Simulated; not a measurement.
# GaN: a single-point run

The task is a single-point run on GaN. The structure is shown as the input types it. The cell is built on a prototype (CsCl type) and needn't be the phase found in nature.

Program: an electronic-structure code. Level of theory: density functional or hybrid calculation with the settings of its input, plane waves (as first typed). These are calculated values, not measurements.

**1. The system as given**

Symmetry: Pm-3m, No. 221, cubic system. The conventional cell has a = 2.696 Å, b = 2.696 Å, c = 2.696 Å, α = 90.00°, β = 90.00°, γ = 90.00°. Ga (site symmetry m-3m) has 8 N at 2.33 Å as nearest neighbours. N (site symmetry m-3m) is surrounded by 8 Ga at 2.33 Å.

As a file:

```cif
data_structure
_symmetry_space_group_name_H-M 'P 1'
_symmetry_Int_Tables_number 1
_cell_length_a 2.6956
_cell_length_b 2.6956
_cell_length_c 2.6956
_cell_angle_alpha 90.000
_cell_angle_beta 90.000
_cell_angle_gamma 90.000
_cell_volume 19.59
loop_
_atom_site_label
_atom_site_type_symbol
_atom_site_fract_x
_atom_site_fract_y
_atom_site_fract_z
_atom_site_occupancy
Ga1 Ga 0.00000 0.00000 0.00000 1
N1 N 0.50000 0.50000 0.50000 1
```

**2. Input and run**

input.yaml

```yaml
crystal:
  lattice:
    - [2.6955546006, 0.0, 0.0]
    - [0.0, 2.6955546006, 0.0]
    - [0.0, 0.0, 2.6955546006]
  atoms:
    - { symbol: Ga, position: [0.0, 0.0, 0.0] }
    - { symbol: "N", position: [0.5, 0.5, 0.5] }
kpoints:
  mp_grid: { grid: [6, 6, 6] }
hamiltonian:
  xc: r2scan
scf:
  occupations: { method: fermi_dirac, width: 0.02 }
  n_extra_bands: 4
  mixing: { beta: 1.9 }
  max_iter: 67
output:
  forces: true
  stress: true
  eigenvalues: true
```

The run is started by

```bash
$ dft run input.yaml --threads 4 --pin off --max-ram 3686MiB --backend cpu --events-out ev --progress --plain --runs-dir out
```

What happens when this is run?

The run ended at the input check. Its message: «invalid value for `scf.mixing.beta`: must be finite and in (0, 1]; got 1.9»

In the input, scf.mixing.beta is 1.9. The program checks this value's range before starting, and it fails the check.

Remedy: delete scf.mixing.beta (the default then holds).

The run behind this (2 atoms in its input) lasted 0.07 s of wall time on 4 threads (processor not recorded). The program was a development build.
